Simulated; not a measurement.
# TiMoS3: a trial structure relaxed, part 3 of 3

Aim: relax a trial structure of TiMoS3 and see where it ends.

DFT PBE, scalar-relativistic, plane waves, PAW. The steps go on from the part before.

**4. Final relaxation**

The end of the coarse run is made exact in the group found at a tolerance of 0.06 Å and reduced to its primitive cell.

Contents of input.yaml:

```yaml
crystal:
  lattice:
    - [3.3405355897, 0.0, 0.0]
    - [0.0, 3.3405355897, 0.0]
    - [0.0, 0.0, 11.61755814]
  atoms:
    - { symbol: Ti, position: [0.5, 0.5, 0.5] }
    - { symbol: Mo, position: [0.0, 0.0, 0.0], spin: 1.52 }
    - { symbol: S, position: [0.5, 0.5, 0.0] }
    - { symbol: S, position: [0.5, 0.5, 0.6886187043] }
    - { symbol: S, position: [0.5, 0.5, 0.3113812957] }
basis:
  ecutwfc: 420
kpoints:
  mp_grid: { grid: [12, 12, 4] }
hamiltonian:
  xc: pbe
scf:
  occupations: { method: gaussian, width: 0.1 }
output:
  forces: true
  stress: true
  eigenvalues: true
  populations: true
  write_density: true
  write_potential: true
  elf: true
  volumetric_format: npy
magnetization:
  spin_polarized: true
relax:
  adjacent_minimum: "off"
  f_tol: 0.01
  max_steps: 80
  cell: { stress_tol: 0.05 }
```

Launch:

```console
$ dft run input.yaml --threads 1 --pin off --max-ram 2560MiB --backend cpu --events-out ev --progress --plain --runs-dir out
```

What it wrote:

```text
Warning: RAYON_NUM_THREADS=1 ignored (pool sized by the plan → 1); use --threads N
Engine: dft, x86_64-unknown-linux-gnu
Pseudopotentials: kind: paw
Pseudopotential: Ti, paw, valence charge 12, recommended cutoff 420 eV (normal), Ti.paw
Pseudopotential: Mo, paw, valence charge 14, recommended cutoff 420 eV (normal), Mo.paw
Pseudopotential: S, paw, valence charge 6, recommended cutoff 420 eV (normal), S.paw
Functional definition: PBE
  parameter kappa = 0.804
  parameter beta = 0.06672455060314922
  exchange = pbe_x(kappa = kappa, mu = beta*pi^2/3)
  correlation = pbe_c(beta = beta)
Crystal: 5 atoms, lattice volume = 129.642 Å³
Basis set: ecut = 420 eV, 2535 PW (Γ), exchange–correlation on 48×48×160 points (8 copies of the dense FFT grid, shifted against one another)
Bands: 28, of which v1, the nominal top of the filled ones, is band 22 counted from 1 (21 counted from 0)
Symmetry: 16 space group operations
Space group: P4/mmm (ITA 123), of the structure as read, at distance tolerance 5.1e-5 Å
Magnetic group: BNS 123.339 (UNI 999), of the structure as read, at distance tolerance 5.1e-5 Å
k-points: 84 of 576
Non-local potential: Ti, projectors of the file, l = 0: 3, l = 1: 2, l = 2: 3, l = 3: 1
Non-local potential: Mo, projectors of the file, l = 0: 3, l = 1: 2, l = 2: 2, l = 3: 1
Non-local potential: S, projectors of the file, l = 0: 2, l = 1: 2, l = 2: 2
PAW form: soft (Blöchl's): semilocal exchange-correlation on the pseudo side does not see the compensation charge
PAW one-centre angular grid: Ti, 590 points (default); XC on 64 Gauss nodes
PAW one-centre angular grid: Mo, 590 points (default); XC on 64 Gauss nodes
PAW one-centre angular grid: S, 110 points (default); XC on 64 Gauss nodes
Starting moments: Σ|m| = 1.52 μB on 1 of 5 sites
Initial wavefunctions: pseudopotential atomic-orbital guess
Functional: x = pbe(κ = 0.804, μ = 0.2195149727645171), c = pbe(β = 0.06672455060314922)
SCF iter   1: F=—  HF=-10164.298176 eV  |F-HF|=—  |Δ(HF+E_count)|=         —  Δρ=9.17e-2 (↑9.17e-2 ↓8.06e-2)  dr2=2.36e2  dr2_m=1.35e-1  M=0.831 μB ∫|m|=0.918 μB  β_m=0.30  ethr=3.10e-3  ⟨swp⟩=5.5  Hψ=20889  notcnv=0
Mixer restart at iter 1: flushing history
preconditioner: auto → Kerker (q_TF=auto, 2.279 Å⁻¹)  [metal: Δε(μ)=0.004 eV  Ē_g=5.639 eV  σ=0.100 eV  W_gap=0.02  n_scr=28 (ndim 8)  ℏωp=17.3 eV  f_vac=0.010  D(μ)=6.57/eV (n_scr^D=66)]
spin=Collinear: Kerker preconditioning applied to the charge; magnetization (m = ρ↑ − ρ↓) channel mixes plain (no charge-response kernel on spin).
SCF iter   2: F=—  HF=-10163.266582 eV  |F-HF|=—  |Δ(HF+E_count)|=    1.03e0  Δρ=4.41e-2 (↑4.37e-2 ↓4.41e-2)  dr2=2.62e1  dr2_m=4.61e-2  M=1.319 μB ∫|m|=1.364 μB  β_m=0.29  ethr=3.10e-3  ⟨swp⟩=3.8  Hψ=11857  notcnv=0  defer=77
SCF iter   3: F=—  HF=-10160.437161 eV  |F-HF|=—  |Δ(HF+E_count)|=    2.83e0  Δρ=2.13e-2 (↑2.04e-2 ↓2.13e-2)  dr2=1.70e1  dr2_m=4.17e-2  M=1.349 μB ∫|m|=1.412 μB  β_m=0.38  ethr=3.10e-3  ⟨swp⟩=3.0  Hψ=10960  notcnv=0  defer=131
SCF iter   4: F=—  HF=-10159.566176 eV  |F-HF|=—  |Δ(HF+E_count)|=   8.71e-1  Δρ=2.97e-2 (↑2.97e-2 ↓2.75e-2)  dr2=1.32e1  dr2_m=3.10e-2  M=1.536 μB ∫|m|=1.587 μB  β_m=0.49  ethr=3.10e-3  ⟨swp⟩=3.2  Hψ=10778  notcnv=0  defer=128
SCF iter   5: F=—  HF=-10160.591695 eV  |F-HF|=—  |Δ(HF+E_count)|=    1.03e0  Δρ=3.19e-2 (↑3.19e-2 ↓3.14e-2)  dr2=1.30e1  dr2_m=1.20e-2  M=1.607 μB ∫|m|=1.656 μB  β_m=0.74  ethr=3.10e-3  ⟨swp⟩=3.1  Hψ=11098  notcnv=0  defer=146
SCF iter   6: F=—  HF=-10160.012274 eV  |F-HF|=—  |Δ(HF+E_count)|=   5.79e-1  Δρ=2.12e-2 (↑2.12e-2 ↓2.10e-2)  dr2=5.53e0  dr2_m=3.77e-3  M=1.643 μB ∫|m|=1.697 μB  β_m=0.69  ethr=3.10e-3  ⟨swp⟩=2.2  Hψ=6652  notcnv=0  defer=134
SCF iter   7: F=—  HF=-10159.673123 eV  |F-HF|=—  |Δ(HF+E_count)|=         —  Δρ=7.97e-3 (↑7.97e-3 ↓7.86e-3)  dr2=5.50e-1  dr2_m=5.50e-3  M=1.741 μB ∫|m|=1.811 μB  β_m=0.69  ethr=3.10e-3  ⟨swp⟩=2.2  Hψ=6790  notcnv=0  defer=126
SCF iter   8: F=—  HF=-10159.626242 eV  |F-HF|=—  |Δ(HF+E_count)|=   4.69e-2  Δρ=2.39e-3 (↑2.07e-3 ↓2.39e-3)  dr2=3.62e-2  dr2_m=2.17e-3  M=1.781 μB ∫|m|=1.861 μB  β_m=0.85  ethr=1.25e-3  ⟨swp⟩=2.1  Hψ=6266  notcnv=0  defer=122
SCF iter   9: F=—  HF=-10159.622854 eV  |F-HF|=—  |Δ(HF+E_count)|=   3.39e-3  Δρ=2.14e-3 (↑2.14e-3 ↓1.98e-3)  dr2=8.60e-2  dr2_m=1.37e-4  M=1.822 μB ∫|m|=1.918 μB  β_m=0.85  ethr=8.22e-5  ⟨swp⟩=2.1  Hψ=8779  notcnv=0  defer=122
SCF iter  10: F=—  HF=-10159.621255 eV  |F-HF|=—  |Δ(HF+E_count)|=   1.60e-3  Δρ=1.42e-3 (↑1.42e-3 ↓1.32e-3)  dr2=3.64e-2  dr2_m=7.55e-5  M=1.819 μB ∫|m|=1.916 μB  β_m=0.85  ethr=8.22e-5  ⟨swp⟩=1.1  Hψ=4907  notcnv=0  defer=118
SCF iter  11: F=—  HF=-10159.620331 eV  |F-HF|=—  |Δ(HF+E_count)|=   9.24e-4  Δρ=8.31e-4 (↑8.31e-4 ↓7.68e-4)  dr2=1.03e-2  dr2_m=1.87e-5  M=1.812 μB ∫|m|=1.910 μB  β_m=0.75  ethr=8.22e-5  ⟨swp⟩=1.0  Hψ=4788  notcnv=0  defer=117
SCF iter  12: F=—  HF=-10159.619804 eV  |F-HF|=—  |Δ(HF+E_count)|=   5.27e-4  Δρ=1.21e-4 (↑7.13e-5 ↓1.21e-4)  dr2=2.40e-4  dr2_m=2.81e-6  M=1.807 μB ∫|m|=1.905 μB  β_m=0.86  ethr=2.34e-5  ⟨swp⟩=1.9  Hψ=5122  notcnv=0  defer=112
SCF iter  13: F=—  HF=-10159.619795 eV  |F-HF|=—  |Δ(HF+E_count)|=   9.28e-6  Δρ=3.70e-5 (↑3.70e-5 ↓2.44e-5)  dr2=1.31e-5  dr2_m=4.42e-7  M=1.808 μB ∫|m|=1.906 μB  β_m=0.93  ethr=5.45e-7  ⟨swp⟩=1.9  Hψ=5382  notcnv=0  defer=111
SCF iter  14: F=—  HF=-10159.619699 eV  |F-HF|=—  |Δ(HF+E_count)|=   9.56e-5  Δρ=2.73e-5 (↑2.73e-5 ↓1.37e-5)  dr2=4.06e-6  dr2_m=2.75e-7  M=1.809 μB ∫|m|=1.908 μB  β_m=0.96  ethr=2.98e-8  ⟨swp⟩=2.0  Hψ=6975  notcnv=0  defer=111
SCF iter  15: F=—  HF=-10159.619700 eV  |F-HF|=—  |Δ(HF+E_count)|=   5.57e-7  Δρ=1.86e-5 (↑6.72e-6 ↓1.86e-5)  dr2=1.31e-6  dr2_m=1.37e-7  M=1.809 μB ∫|m|=1.909 μB  β_m=0.98  ethr=9.22e-9  ⟨swp⟩=2.1  Hψ=5678  notcnv=0  defer=111
SCF iter  16: F=—  HF=-10159.619700 eV  |F-HF|=—  |Δ(HF+E_count)|=   4.06e-7  Δρ=1.02e-5 (↑5.76e-6 ↓1.02e-5)  dr2=2.12e-7  dr2_m=6.89e-8  M=1.810 μB ∫|m|=1.910 μB  β_m=0.99  ethr=2.99e-9  ⟨swp⟩=2.0  Hψ=5746  notcnv=0  defer=111
SCF iter  17: F=—  HF=-10159.619700 eV  |F-HF|=—  |Δ(HF+E_count)|=   3.00e-7  Δρ=3.42e-6 (↑3.42e-6 ↓3.35e-6)  dr2=1.93e-8  dr2_m=1.06e-8  M=1.811 μB ∫|m|=1.911 μB  β_m=1.00  ethr=4.82e-10  ⟨swp⟩=2.0  Hψ=8304  notcnv=0  defer=111
iter 18 did not close the SCF: its close was put off until two iterations running show no level that it waits for move by more than its bar (scf_convergence_deferred on its scf_iter line)
SCF iter  18: F=-10159.619700 eV  HF=-10159.619700 eV  |F-HF|=6.81e-9  |Δ(HF+E_count)|=   4.47e-8  Δρ=2.04e-6 (↑2.04e-6 ↓8.91e-7)  dr2=2.01e-8  dr2_m=1.36e-9  M=1.811 μB ∫|m|=1.912 μB  β_m=1.00  ethr=4.38e-11  ⟨swp⟩=8.5  Hψ=30296  notcnv=0
iter 19 did not close the SCF: its close was put off until two iterations running show no level that it waits for move by more than its bar (scf_convergence_deferred on its scf_iter line)
SCF iter  19: F=-10159.619700 eV  HF=-10159.619700 eV  |F-HF|=1.38e-9  |Δ(HF+E_count)|=   1.21e-8  Δρ=6.24e-7 (↑4.43e-7 ↓6.24e-7)  dr2=3.50e-9  dr2_m=4.24e-11  M=1.811 μB ∫|m|=1.912 μB  β_m=1.00  ethr=4.38e-11  ⟨swp⟩=5.0  Hψ=25581  notcnv=0
SCF iter  20: F=-10159.619700 eV  HF=-10159.619700 eV  |F-HF|=7.00e-9  |Δ(HF+E_count)|=   1.45e-9  Δρ=5.91e-7 (↑5.91e-7 ↓5.74e-7)  dr2=7.64e-9  dr2_m=1.03e-11  M=1.811 μB ∫|m|=1.912 μB  ethr=7.96e-12  ⟨swp⟩=4.9  Hψ=23095  notcnv=0
SCF 1 converged in 20 iterations: F = -10159.619700 eV  dr2 = 7.64e-9
relax step   1: F+E_penalty+E_count = -10159.61970039 eV  Δ(F+E_penalty+E_count) = +0.000e0 eV  max|allowed force component| = 8.347e-3 eV/Å  Δτ_max = 0.0000 Å  P = -0.626 GPa  Ω = 129.642 Å³  (20 SCF iters, dr2 threshold 1.00e-7 eV, accepted)
[... 19 lines left out ...]
relax step   2: F+E_penalty+E_count = -10159.62501748 eV  Δ(F+E_penalty+E_count) = -5.317e-3 eV  max|allowed force component| = 1.173e-2 eV/Å  Δτ_max = 0.0067 Å  P = -0.030 GPa  Ω = 128.597 Å³  energy of the carried Pulay correction = +6.811e-5 eV  (10 SCF iters, dr2 threshold 5.00e-7 eV, accepted)
[... 15 lines left out ...]
relax step   3: F+E_penalty+E_count = -10159.62506241 eV  Δ(F+E_penalty+E_count) = -4.493e-5 eV  max|allowed force component| = 2.595e-4 eV/Å  Δτ_max = 0.0005 Å  P = +0.003 GPa  Ω = 128.488 Å³  energy of the carried Pulay correction = +7.513e-5 eV  (10 SCF iters, dr2 threshold 1.53e-8 eV, accepted)
[... 16 lines left out ...]
relax step   4: F+E_penalty+E_count = -10159.62498575 eV  Δ(F+E_penalty+E_count) = +7.665e-5 eV  max|allowed force component| = 2.849e-4 eV/Å  Δτ_max = 0.0000 Å  P = +0.004 GPa  Ω = 128.488 Å³  stress off target by 4.97e-3 GPa  SCF on the basis re-selected at this cell (its energy is not comparable with the rows above)  (10 SCF iters)
basis re-selected at this cell: Δ(F+E_penalty+E_count) = +7.665e-5 eV, ΔP = +0.000 GPa vs the last step (what re-selecting the basis moved, of the pressure what is left beyond the Pulay correction that the steps carried, after the strain that the cell walked since its last selection, with what the two solves' SCF thresholds leave and, on support functions, any second-order correction that the steps lacked; it is no measure of the basis error at this ecutwfc). This SCF's stress stands 4.97e-3 GPa from its target on what of the cell is left free (relax.cell.stress_tol is 5.00e-2 GPa) and its largest allowed force component is 2.85e-4 eV/Å (relax.f_tol is 1.00e-2 eV/Å): within both
SCF converged after 10 iterations
Magnetization: 1.7555 μB (22.8777 up, 21.1223 down)
Absolute magnetization: 1.8477 μB (∫|ρ↑−ρ↓|, with the PAW one-centre terms)
Spin contamination: 0.0276 ħ² per cell (⟨S²⟩ above its minimum at these occupations)
Per-site moments (μB) at R_I (Å): [(0.023475076938534473, 0.9044053166182674), (1.0929385625413583, 0.9683741560930064), (-0.03333159535227158, 0.9683741560930064), (0.0058998954667647185, 0.9044053166182685), (0.005899895466764717, 0.9044053166182674)]
Free energy (F): -10159.624986 eV
Harris-Foulkes:  -10159.624986 eV  (|F-HF|=0.00e0)
Internal energy: -10159.613405 eV  (E = F + TS)
E sigma→0 (E₀):  -10159.619195 eV
Entropy (-TS):   -0.011581 eV (-2.316 meV/atom)
Fermi energy:    5.802400 eV
--- Per-component energies (eV) ---
  E_band       = -527.052106
  E_kinetic    = 1029.689043
  E_local      = -3804.340358  (includes V_loc(G=0)·N_el)
  E_nonlocal   = 239.909260
  E_hartree    = 1472.096308
  E_xc         = -566.805182
  E_vxc        = -605.720931  (∫ρ·V_xc dr)
  E_paw        = -6050.742817  (= ΣΔE_a)
  E_vpaw       = -330.781891  (= ΣTr[D̂ρ^β])
  E_aug_tail   = 0.000169  (compensation charges beyond the density's cutoff)
  E_ewald      = -2479.419827
  E_smearing   = -0.011581  (= −TS)
  E_closure    = -0.000000  (closes the sum)
  Σ components = -10159.624986   (vs F -10159.624986, Δ=0.00e0)
--- Forces (eV/Å), atoms counted from 1 ---
  atom   1  Ti    -0.00000000    -0.00000000     0.00000000
  atom   2  Mo     0.00000000     0.00000000     0.00000000
  atom   3  S      0.00000000     0.00000000     0.00000000
  atom   4  S      0.00000000     0.00000000     0.00028491
  atom   5  S      0.00000000     0.00000000    -0.00028491
  max |Σ_I F_I| component: 8.68e-30 eV/Å
--- Stress (GPa, compression-positive) ---
        0.004965       0.000000       0.000000
        0.000000       0.004965      -0.000000
        0.000000      -0.000000       0.000878
  P = ⅓ Tr σ = 0.0036 GPa (0.036 kbar)
--- Band table (eV; the first three rows and the last of 168) ---
  k-point 0 ↑: bands = ["-55.9868", "-51.2570", "-30.1777", "-30.1777", "-30.0574", "-27.5969", "-27.5969", "-27.3296", "-9.4290", "-6.4790", "-6.0704", "1.3138", "1.6937", "2.0513", "3.0579", "3.0579", "3.9386", "4.1025", "4.1661", "4.5662", "5.0949", "5.0949", "5.2544", "5.2544", "5.5668", "6.1259", "6.1259", "7.6340"]
[... 3 lines left out ...]
--- Relaxed structure (3 steps of the walk, 3 accepted, 1 SCFs on fresh bases) ---
  F+E_penalty+E_count = -10159.62498575 eV   max|allowed force component| = 2.849e-4 eV/Å   (the final SCF, on the basis selected at the relaxed cell)
  cell:  # Å, volume = 128.4883 Å³
    - [3.319970581814133, -4.766930676211035e-35, 5.005277210021587e-34]
    - [-4.766930676211035e-35, 3.319970581814133, 4.866241731965431e-35]
    - [1.7407118539175604e-33, 1.6923587468642948e-34, 11.657223276954083]
  atoms:
    - { symbol: Ti, position: [0.5, 0.5, 0.5000000000000001] }
    - { symbol: Mo, position: [1.4820071218261003e-33, 2.6853839236889514e-34, 9.332444558659251e-22] }
    - { symbol: S, position: [0.5, 0.5, 9.332444558659251e-22] }
    - { symbol: S, position: [0.5, 0.5, 0.688080616212516] }
    - { symbol: S, position: [0.5, 0.5, 0.31191938378748435] }
--- Löwdin populations: 5 sites ---
  site symbol       q [e]    m [muB]
     0     Ti     11.4349     0.0395
     1     Mo     13.6814     1.7411
     2      S      5.9914    -0.0542
     3      S      6.3134     0.0056
     4      S      6.3134     0.0056
  spilling = 0.006034 (of n_electrons = 44.000000)
```

Run time: 1.8 min. Hardware: 1 thread of Intel Xeon 6975P-C (Granite Rapids), shared host; peak memory 0.8 GiB.

Step by step:

```csv
step,energy from step 1 (eV/cell),largest force component (eV/Å),pressure (GPa),volume (Å³)
1,0.0000,0.0083,-0.63,129.64
2,-0.0053,0.0117,-0.03,128.60
3,-0.0054,0.0003,0.00,128.49
4,-0.0053,0.0003,0.00,128.49
```

Step 1 is the start. Step 4 repeats the geometry before it on a plane-wave basis chosen anew for that cell, so its energy need not be comparable with the rows above.

|  | before | after | change |
| --- | --- | --- | --- |
| a (Å) | 3.341 | 3.320 | -0.6 % |
| b (Å) | 3.341 | 3.320 | -0.6 % |
| c (Å) | 11.618 | 11.657 | +0.3 % |
| volume (Å³/atom) | 25.93 | 25.70 | -0.9 % |
| shortest distance (Å) | 2.191 | 2.192 | +0.1 % |
| space group (0.01 Å) | P4/mmm | P4/mmm | same |

Forces and stress were held to the start's 16 operations: a distortion of lower symmetry was not tested.

By site:

```
atom  moment in the atom's sphere (μB)  Löwdin electrons
 Ti1                              0.02             11.43
 Mo2                              1.09             13.68
  S3                             -0.03              5.99
  S4                              0.01              6.31
  S5                              0.01              6.31
```

The Löwdin counts miss 0.27 of the 44 electrons, which the atomic orbitals do not span, so they are no charges.

Density in a lattice plane of the grid's cell (edges 3.32 and 11.66 Å, at 0.500 of the third edge), which holds Ti and S.

Ten even steps from '0' (0.02 e/Å³) to '9' (9.87 e/Å³):
```
000100
000000
000000
000000
000100
001010
001110
000000
001310
004940
001310
000000
001110
001010
000100
000000
000000
000000
000100
001010
```
Columns run along the first of these edges and rows up along the second, over one cell in 6 and 20 even steps from the bottom left corner. Atoms in the plane (fractional): Ti at (0.50, 0.50), S at (0.50, 0.00), S at (0.50, 0.69), S at (0.50, 0.31).

ELF in the same plane.

Ten even steps from '0' (0.01) to '9' (0.93):
```
268786
126762
000000
016861
069996
177177
178687
146664
313631
417071
313631
146664
178687
177177
069996
016861
000000
126762
268786
267076
```
Columns run along the first of these edges and rows up along the second, over one cell in 6 and 20 even steps from the bottom left corner. Atoms in the plane (fractional): Ti at (0.50, 0.50), S at (0.50, 0.00), S at (0.50, 0.69), S at (0.50, 0.31).

Both are smooth fields of the valence electrons: close to the nuclei they are not physical.

Spin density (up less down) in a lattice plane of the grid's cell (edges 3.32 and 11.66 Å, at 0.500 of the third edge), which holds Ti and S.

Values in e/Å³, 12 rows by 6 columns:
```
 0.01  0.00  0.00 -0.01  0.00  0.00
 0.00  0.00  0.00  0.00  0.00  0.00
 0.00  0.00  0.00  0.01  0.00  0.00
 0.00  0.00  0.00  0.00  0.00  0.00
 0.00  0.00  0.00  0.00  0.00  0.00
 0.00  0.00  0.01  0.02  0.01  0.00
 0.00  0.00  0.00  0.00  0.00  0.00
 0.00  0.00  0.00  0.00  0.00  0.00
 0.00  0.00  0.00  0.01  0.00  0.00
 0.00  0.00  0.00  0.00  0.00  0.00
 0.01  0.00  0.00 -0.01  0.00  0.00
 0.00  0.00 -0.01  0.00 -0.01  0.00
```
Columns run along the first of these edges and rows up along the second, over one cell in 6 and 12 even steps from the bottom left corner. Atoms in the plane (fractional): Ti at (0.50, 0.50), S at (0.50, 0.00), S at (0.50, 0.69), S at (0.50, 0.31).

Outside the cores ELF peaks at 0.95 beside S, off the lines to its neighbours, 0.9 Å from S; 0.87 in the shell around S, 0.8 Å from S.

**5. Outcome**

What follows sums up all 3 parts. Changes of volume or cell count from the first structure of part 1.

| quantity | value |
| --- | --- |
| symmetry at the end (tolerance 0.05 Å) | space group P4/mmm (No. 123) |
| conventional cell | a = 3.320 Å, b = 3.320 Å, c = 11.657 Å, α = 90.00°, β = 90.00°, γ = 90.00° |
| volume | 25.70 Å³/atom |
| energy over the elements | +0.45 eV/atom |
| gap on the mesh | none (metal) |
| total moment | 1.76 μB/cell |

The space group P4/mmm (No. 123) is kept, and the volume per atom grows by 29.8 % from the first guess. The formation energy is positive, so the separate elements lie lower. No finished test with a distortion of lower symmetry is shown, so the end may be a saddle point. Layers here are held mostly by dispersion, which this level lacks, so their spacing and the stiffness across them are unreliable there. Other magnetic orders were not searched.
